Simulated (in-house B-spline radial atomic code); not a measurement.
# Excited states and polarisability of At²⁵⁺ by several methods

How far do the methods of linear response differ for At²⁵⁺? Each gives excitation energies, polarisability and C6.

Program: in-house B-spline radial atomic code version 1. Level of theory: linear response of a closed shell, each method with its own adiabatic kernel; spin-free one-electron X2C, finite nucleus; B-spline basis; no spin-orbit coupling, no double excitations; only terms of natural parity, (−1)^L, with L up to 3 are computed. These are calculated values, not measurements, unless marked.

### 1 The atom as given

| Item | Value |
| --- | --- |
| element | astatine (Z = 85) |
| charge | +25 |
| configuration | [Kr] 4d10 4f14 |
| runs | TDHF; PBE; OLYP; B3LYP; LC-ωPBE; HSE06 |

Outer shells as boxes (Hund's rule):

At²⁵⁺
```
[Kr] core
4d [↑↓][↑↓][↑↓][↑↓][↑↓]
4f [↑↓][↑↓][↑↓][↑↓][↑↓][↑↓][↑↓]
```

Rows of excitations, here in order of energy, give L, multiplicity, 0 for full response or 1 for Tamm-Dancoff, hole, particle, weight of that channel, energy (hartree) and multipole strength; threshold is minus the highest occupied level of the method. polarisability lists the dipole (1), quadrupole (2) and octupole (3) values; f_sum adds the dipole strengths of the shells that respond, at most the outer three principal shells; real and imaginary give α at real and imaginary frequencies.

### 2 TDHF

Settings, as recorded:

```ini
Z = 85
electrons = 60.0
configuration = [Kr] 4d10 4f14
hamiltonian = x2c
method = hf
box_radius = 4.7
rms_radius = 5.539118752509976
intervals = 65
```

Started as:

```console
python run_td.py task.json out
```

The settings of every run stand in task.json; they run in order.

The program writes no log. Results of the run, from its result record (rounded, main fields):

```text
{
  "status": "converged",
  "c6 [hartree bohr^6]": 0.05173285,
  "f_sum": 57.5156,
  "imaginary [hartree, bohr^3]": {
    "u": [0.0, 3.98, 9.28, 15.9, 26.5, 39.8, 59.7, 92.8, 133.0, 199.0, 331.0, 663.0],
    "alpha": [0.0581859, 0.0552163, 0.0461502, 0.0348371, 0.0223442, 0.0138448, 0.00786237, 0.00396313, 0.00218667, 0.00109164, 0.00043727, 0.00011916]
  },
  "real [hartree, bohr^3]": {"omega": [0.997, 2.49, 3.99, 5.48, 6.98, 7.98, 8.97], "alpha": [0.0583913, 0.0595112, 0.0618312, 0.0659186, 0.0736008, 0.0838741, 0.110783]},
  "excitations": [
    [3, 3, 0, "4f", "5s", 0.999, 2.85531, 0.0],
    [3, 3, 1, "4f", "5s", 0.999, 2.85694, 0.0],
    [3, 1, 0, "4f", "5s", 1.0, 2.91381, 0.035759],
    [3, 1, 1, "4f", "5s", 1.0, 2.91458, 0.036407],
    [2, 3, 0, "4f", "5p", 0.998, 5.91895, 0.0],
    [2, 3, 1, "4f", "5p", 0.998, 5.92108, 0.0],
    [2, 1, 0, "4f", "5p", 0.999, 6.03988, 0.24912],
    [2, 1, 1, "4f", "5p", 0.999, 6.04231, 0.25727],
    [1, 3, 0, "4f", "5d", 0.997, 9.71597, 0.0],
    [1, 3, 1, "4f", "5d", 0.997, 9.71873, 0.0],
    [3, 3, 0, "4f", "5d", 0.999, 9.87381, 0.0],
    [3, 3, 1, "4f", "5d", 0.999, 9.87517, 0.0],
    [3, 1, 0, "4f", "5d", 0.999, 9.92876, 0.15099],
    [3, 1, 1, "4f", "5d", 1.0, 9.92938, 0.15179],
    [1, 1, 0, "4f", "5d", 0.999, 9.96904, 0.96943],
    [1, 1, 1, "4f", "5d", 0.999, 9.97863, 1.0044],
    [0, 3, 0, "4f", "5f", 0.996, 13.6255, 0.0],
    [0, 3, 1, "4f", "5f", 0.997, 13.6303, 0.0],
    [2, 3, 0, "4f", "5f", 0.988, 13.7829, 0.0],
    [2, 3, 1, "4f", "5f", 0.988, 13.7848, 0.0],
    [2, 1, 0, "4f", "5f", 0.997, 13.9064, 0.40555],
    [2, 1, 1, "4f", "5f", 0.997, 13.9086, 0.40968],
    [2, 3, 0, "4d", "5s", 0.98, 14.3531, 0.0],
    [2, 3, 1, "4d", "5s", 0.98, 14.3543, 0.0],
    [3, 3, 0, "4f", "6s", 0.999, 14.3662, 0.0],
    [3, 3, 1, "4f", "6s", 0.999, 14.3666, 0.0],
    [3, 1, 0, "4f", "6s", 1.0, 14.384, 0.011687],
    [3, 1, 1, "4f", "6s", 1.0, 14.3842, 0.011531],
    [2, 1, 0, "4d", "5s", 0.994, 14.4264, 0.27275],
    [2, 1, 1, "4d", "5s", 0.994, 14.4277, 0.28199],
    "... 66 more rows left out ..."
  ],
  "polarisability [au]": {"1": 0.05818591, "2": 0.02000508, "3": 0.01046011},
  "threshold [hartree]": 31.13256,
  "highest [hartree]": ["4f", -31.13256],
  "lowest_empty [hartree]": -26.76471,
  "responding_from_n": 2,
  "orbital_gaps [hartree]": {"4f-5s": 4.367851, "4f-5p": 7.429721, "4f-5d": 11.18069, "4f-5f": 15.06825}
}
```

Run time: 6.4 s. Hardware: 1 thread of Arm Neoverse N1, shared host; peak memory 0.18 GiB.

Lowest ¹P state: 4f→5d ¹P at 271.27 eV, oscillator strength 0.969. Without spin-orbit coupling the levels of so heavy an atom are a model. α = 0.05819 bohr³.

The states in eV; those that feel the box are left out:

```
   state  weight  full (eV)  Tamm-Dancoff (eV)      f
4f→5s ³F    1.00     77.697             77.741      -
4f→5s ¹F    1.00     79.289             79.310      -
4f→5p ³D    1.00     161.06             161.12      -
4f→5p ¹D    1.00     164.35             164.42      -
4f→5d ³P    1.00     264.38             264.46      -
4f→5d ³F    1.00     268.68             268.72      -
4f→5d ¹F    1.00     270.18             270.19      -
4f→5d ¹P    1.00     271.27             271.53  0.969
4f→5f ³S    1.00     370.77             370.90      -
4f→5f ³D    0.99     375.05             375.10      -
4f→5f ¹D    1.00     378.41             378.47      -
4d→5s ³D    0.98     390.57             390.60      -
4f→6s ³F    1.00     390.92             390.93      -
4f→6s ¹F    1.00     391.41             391.41      -
```

### 3 PBE

The settings differ from step 2 so:

```diff
@@ -4,3 +4,3 @@
 hamiltonian = x2c
-method = hf
+method = pbe,pbe
 box_radius = 4.7
```

Result record:

```text
{
  "status": "converged",
  "c6 [hartree bohr^6]": 0.05337812,
  "f_sum": 57.5152,
  "excitations": [
    [3, 3, 0, "4f", "5s", 1.0, 2.37417, 0.0],
    [3, 3, 1, "4f", "5s", 1.0, 2.37504, 0.0],
    [3, 1, 0, "4f", "5s", 1.0, 2.42614, 0.02919],
    [3, 1, 1, "4f", "5s", 1.0, 2.42642, 0.029671],
    [2, 3, 0, "4f", "5p", 1.0, 5.47912, 0.0],
    [2, 3, 1, "4f", "5p", 1.0, 5.48009, 0.0],
    [2, 1, 0, "4f", "5p", 1.0, 5.58593, 0.22294],
    [2, 1, 1, "4f", "5p", 1.0, 5.58772, 0.22965],
    [1, 3, 0, "4f", "5d", 1.0, 9.28873, 0.0],
    [1, 3, 1, "4f", "5d", 1.0, 9.28978, 0.0],
    [3, 3, 0, "4f", "5d", 1.0, 9.32183, 0.0],
    [3, 3, 1, "4f", "5d", 1.0, 9.32231, 0.0],
    [3, 1, 0, "4f", "5d", 1.0, 9.372, 0.14386],
    [3, 1, 1, "4f", "5d", 1.0, 9.37237, 0.14448],
    [1, 1, 0, "4f", "5d", 0.999, 9.51382, 0.88593],
    [1, 1, 1, "4f", "5d", 0.999, 9.52316, 0.91518],
    "... 80 more rows left out ..."
  ],
  "polarisability [au]": {"1": 0.05976954, "2": 0.02104771, "3": 0.01166479},
  "threshold [hartree]": 30.03235,
  "highest [hartree]": ["4f", -30.03235],
  "lowest_empty [hartree]": -27.62294,
  "orbital_gaps [hartree]": {"4f-5s": 2.409407, "4f-5p": 5.528759, "4f-5d": 9.354077, "4f-5f": 13.33734}
}
```

Wall time 5.2 s (1 thread of Arm Neoverse N1, shared host); peak memory 0.19 GiB.

The first dipole-allowed state is 4f→5d ¹P, 258.88 eV (f = 0.886). Without spin-orbit coupling the levels of so heavy an atom are a model. α = 0.05977 bohr³.

### 4 OLYP

The settings differ from step 3 so:

```diff
@@ -4,3 +4,3 @@
 hamiltonian = x2c
-method = pbe,pbe
+method = optx,lyp
 box_radius = 4.7
```

Result record:

```text
{
  "status": "converged",
  "c6 [hartree bohr^6]": 0.05273,
  "f_sum": 57.5146,
  "excitations": [
    [3, 3, 0, "4f", "5s", 1.0, 2.44861, 0.0],
    [3, 3, 1, "4f", "5s", 1.0, 2.44988, 0.0],
    [3, 1, 0, "4f", "5s", 1.0, 2.50641, 0.02974],
    [3, 1, 1, "4f", "5s", 1.0, 2.50676, 0.030281],
    [2, 3, 0, "4f", "5p", 1.0, 5.53175, 0.0],
    [2, 3, 1, "4f", "5p", 1.0, 5.53326, 0.0],
    [2, 1, 0, "4f", "5p", 1.0, 5.65063, 0.22137],
    [2, 1, 1, "4f", "5p", 1.0, 5.65248, 0.22842],
    [1, 3, 0, "4f", "5d", 1.0, 9.29358, 0.0],
    [1, 3, 1, "4f", "5d", 1.0, 9.29524, 0.0],
    [3, 3, 0, "4f", "5d", 1.0, 9.32688, 0.0],
    [3, 3, 1, "4f", "5d", 1.0, 9.3276, 0.0],
    "... 84 more rows left out ..."
  ],
  "polarisability [au]": {"1": 0.05920519, "2": 0.02069506, "3": 0.01133175},
  "threshold [hartree]": 30.11799,
  "highest [hartree]": ["4f", -30.11799],
  "lowest_empty [hartree]": -27.62812,
  "orbital_gaps [hartree]": {"4f-5s": 2.48987, "4f-5p": 5.587566, "4f-5d": 9.358731, "4f-5f": 13.27269}
}
```

It took 5.3 s on 1 thread of Arm Neoverse N1, shared host; peak memory 0.2 GiB.

Lowest ¹P state: 4f→5d ¹P at 259.61 eV, oscillator strength 0.860. Without spin-orbit coupling the levels of so heavy an atom are a model. α = 0.05921 bohr³.

### 5 B3LYP

The settings differ from step 4 so:

```diff
@@ -4,3 +4,3 @@
 hamiltonian = x2c
-method = optx,lyp
+method = b3lyp
 box_radius = 4.7
```

Result record:

```text
{
  "status": "converged",
  "c6 [hartree bohr^6]": 0.05309035,
  "f_sum": 57.5154,
  "excitations": [
    [3, 3, 0, "4f", "5s", 1.0, 2.44901, 0.0],
    [3, 3, 1, "4f", "5s", 1.0, 2.44997, 0.0],
    [3, 1, 0, "4f", "5s", 1.0, 2.5058, 0.030244],
    [3, 1, 1, "4f", "5s", 1.0, 2.50613, 0.030852],
    [2, 3, 0, "4f", "5p", 1.0, 5.53532, 0.0],
    [2, 3, 1, "4f", "5p", 1.0, 5.53645, 0.0],
    [2, 1, 0, "4f", "5p", 1.0, 5.65308, 0.22669],
    [2, 1, 1, "4f", "5p", 1.0, 5.65498, 0.23422],
    [1, 3, 0, "4f", "5d", 0.999, 9.32121, 0.0],
    [1, 3, 1, "4f", "5d", 1.0, 9.3225, 0.0],
    [3, 3, 0, "4f", "5d", 1.0, 9.37912, 0.0],
    [3, 3, 1, "4f", "5d", 1.0, 9.37973, 0.0],
    [3, 1, 0, "4f", "5d", 1.0, 9.43978, 0.14417],
    [3, 1, 1, "4f", "5d", 1.0, 9.44016, 0.14536],
    [1, 1, 0, "4f", "5d", 0.999, 9.56821, 0.89084],
    [1, 1, 1, "4f", "5d", 0.999, 9.57765, 0.92274],
    "... 80 more rows left out ..."
  ],
  "polarisability [au]": {"1": 0.0595028, "2": 0.02088166, "3": 0.01145535},
  "threshold [hartree]": 30.26348,
  "highest [hartree]": ["4f", -30.26348],
  "lowest_empty [hartree]": -27.48214,
  "orbital_gaps [hartree]": {"4f-5s": 2.781345, "4f-5p": 5.880222, "4f-5d": 9.669857, "4f-5f": 13.59956}
}
```

Wall time 7 s (1 thread of Arm Neoverse N1, shared host); peak memory 0.2 GiB.

Lowest ¹P state: 4f→5d ¹P at 260.36 eV, oscillator strength 0.891. Without spin-orbit coupling the levels of so heavy an atom are a model. α = 0.05950 bohr³.

### 6 LC-ωPBE

The settings differ from step 5 so:

```diff
@@ -4,3 +4,3 @@
 hamiltonian = x2c
-method = b3lyp
+method = lc_wpbe
 box_radius = 4.7
```

Result record:

```text
{
  "status": "converged",
  "c6 [hartree bohr^6]": 0.053408,
  "f_sum": 57.5152,
  "excitations": [
    [3, 3, 0, "4f", "5s", 1.0, 2.37426, 0.0],
    [3, 3, 1, "4f", "5s", 1.0, 2.37512, 0.0],
    [3, 1, 0, "4f", "5s", 1.0, 2.42625, 0.029216],
    [3, 1, 1, "4f", "5s", 1.0, 2.42653, 0.029707],
    [2, 3, 0, "4f", "5p", 1.0, 5.47887, 0.0],
    [2, 3, 1, "4f", "5p", 1.0, 5.47984, 0.0],
    [2, 1, 0, "4f", "5p", 1.0, 5.58575, 0.22322],
    [2, 1, 1, "4f", "5p", 1.0, 5.58754, 0.22998],
    "... 88 more rows left out ..."
  ],
  "polarisability [au]": {"1": 0.05979116, "2": 0.02106044, "3": 0.01167407},
  "threshold [hartree]": 30.25051,
  "highest [hartree]": ["4f", -30.25051],
  "lowest_empty [hartree]": -27.40683,
  "orbital_gaps [hartree]": {"4f-5s": 2.843679, "4f-5p": 5.960663, "4f-5d": 9.782046, "4f-5f": 13.75691}
}
```

Run time: 6.9 s. Hardware: 1 thread of Arm Neoverse N1, shared host; peak memory 0.2 GiB.

The first dipole-allowed state is 4f→5d ¹P, 258.85 eV (f = 0.886). Without spin-orbit coupling the levels of so heavy an atom are a model. α = 0.05979 bohr³.

### 7 HSE06

The settings differ from step 6 so:

```diff
@@ -4,3 +4,3 @@
 hamiltonian = x2c
-method = lc_wpbe
+method = hse06
 box_radius = 4.7
```

Result record:

```text
{
  "status": "converged",
  "c6 [hartree bohr^6]": 0.05294423,
  "f_sum": 57.5153,
  "excitations": [
    [3, 3, 0, "4f", "5s", 1.0, 2.50021, 0.0],
    [3, 3, 1, "4f", "5s", 1.0, 2.50114, 0.0],
    [3, 1, 0, "4f", "5s", 1.0, 2.55322, 0.030855],
    [3, 1, 1, "4f", "5s", 1.0, 2.55351, 0.03137],
    [2, 3, 0, "4f", "5p", 1.0, 5.59766, 0.0],
    [2, 3, 1, "4f", "5p", 1.0, 5.59875, 0.0],
    [2, 1, 0, "4f", "5p", 1.0, 5.70694, 0.22984],
    [2, 1, 1, "4f", "5p", 1.0, 5.70874, 0.23684],
    [1, 3, 0, "4f", "5d", 0.999, 9.40714, 0.0],
    [1, 3, 1, "4f", "5d", 1.0, 9.4084, 0.0],
    [3, 3, 0, "4f", "5d", 1.0, 9.46946, 0.0],
    [3, 3, 1, "4f", "5d", 1.0, 9.47005, 0.0],
    [3, 1, 0, "4f", "5d", 1.0, 9.52035, 0.1458],
    [3, 1, 1, "4f", "5d", 1.0, 9.52069, 0.14644],
    [1, 1, 0, "4f", "5d", 0.999, 9.63785, 0.90898],
    [1, 1, 1, "4f", "5d", 1.0, 9.64703, 0.93942],
    "... 80 more rows left out ..."
  ],
  "polarisability [au]": {"1": 0.05934673, "2": 0.02075892, "3": 0.01131094},
  "threshold [hartree]": 30.30637,
  "highest [hartree]": ["4f", -30.30637],
  "lowest_empty [hartree]": -27.43272,
  "orbital_gaps [hartree]": {"4f-5s": 2.873652, "4f-5p": 5.981203, "4f-5d": 9.791713, "4f-5f": 13.75443}
}
```

Run time: 7.9 s. Hardware: 1 thread of Arm Neoverse N1, shared host; peak memory 0.2 GiB.

The first dipole-allowed state is 4f→5d ¹P, 262.26 eV (f = 0.909). Without spin-orbit coupling the levels of so heavy an atom are a model. α = 0.05935 bohr³.

### 8 Summary of results

| run | threshold (eV) | 4f→5d ¹P (eV) | 4f→5d ³P, Tamm-Dancoff (eV) | α (bohr³) | C6 (hartree bohr⁶) | time |
| --- | --- | --- | --- | --- | --- | --- |
| TDHF | 847.16 | 271.27 | 264.46 | 0.05819 | 0.05173 | 6.4 s |
| PBE | 817.22 | 258.88 | 252.79 | 0.05977 | 0.05338 | 5.2 s |
| OLYP | 819.55 | 259.61 | 252.94 | 0.05921 | 0.05273 | 5.3 s |
| B3LYP | 823.51 | 260.36 | 253.68 | 0.05950 | 0.05309 | 7 s |
| LC-ωPBE | 823.16 | 258.85 | 252.76 | 0.05979 | 0.05341 | 6.9 s |
| HSE06 | 824.68 | 262.26 | 256.02 | 0.05935 | 0.05294 | 7.9 s |

**Reading.** α runs from 0.0582 (TDHF) to 0.0598 bohr³ (LC-ωPBE). The semilocal functionals put the threshold at 817.22 to 819.55 eV, under Hartree-Fock's 847.16 eV, through self-interaction. The dearest run, HSE06, took 1.5 times as long as PBE. Spin-orbit coupling, absent here, splits and mixes these terms strongly in an ion this highly charged, so they need not match single real levels.
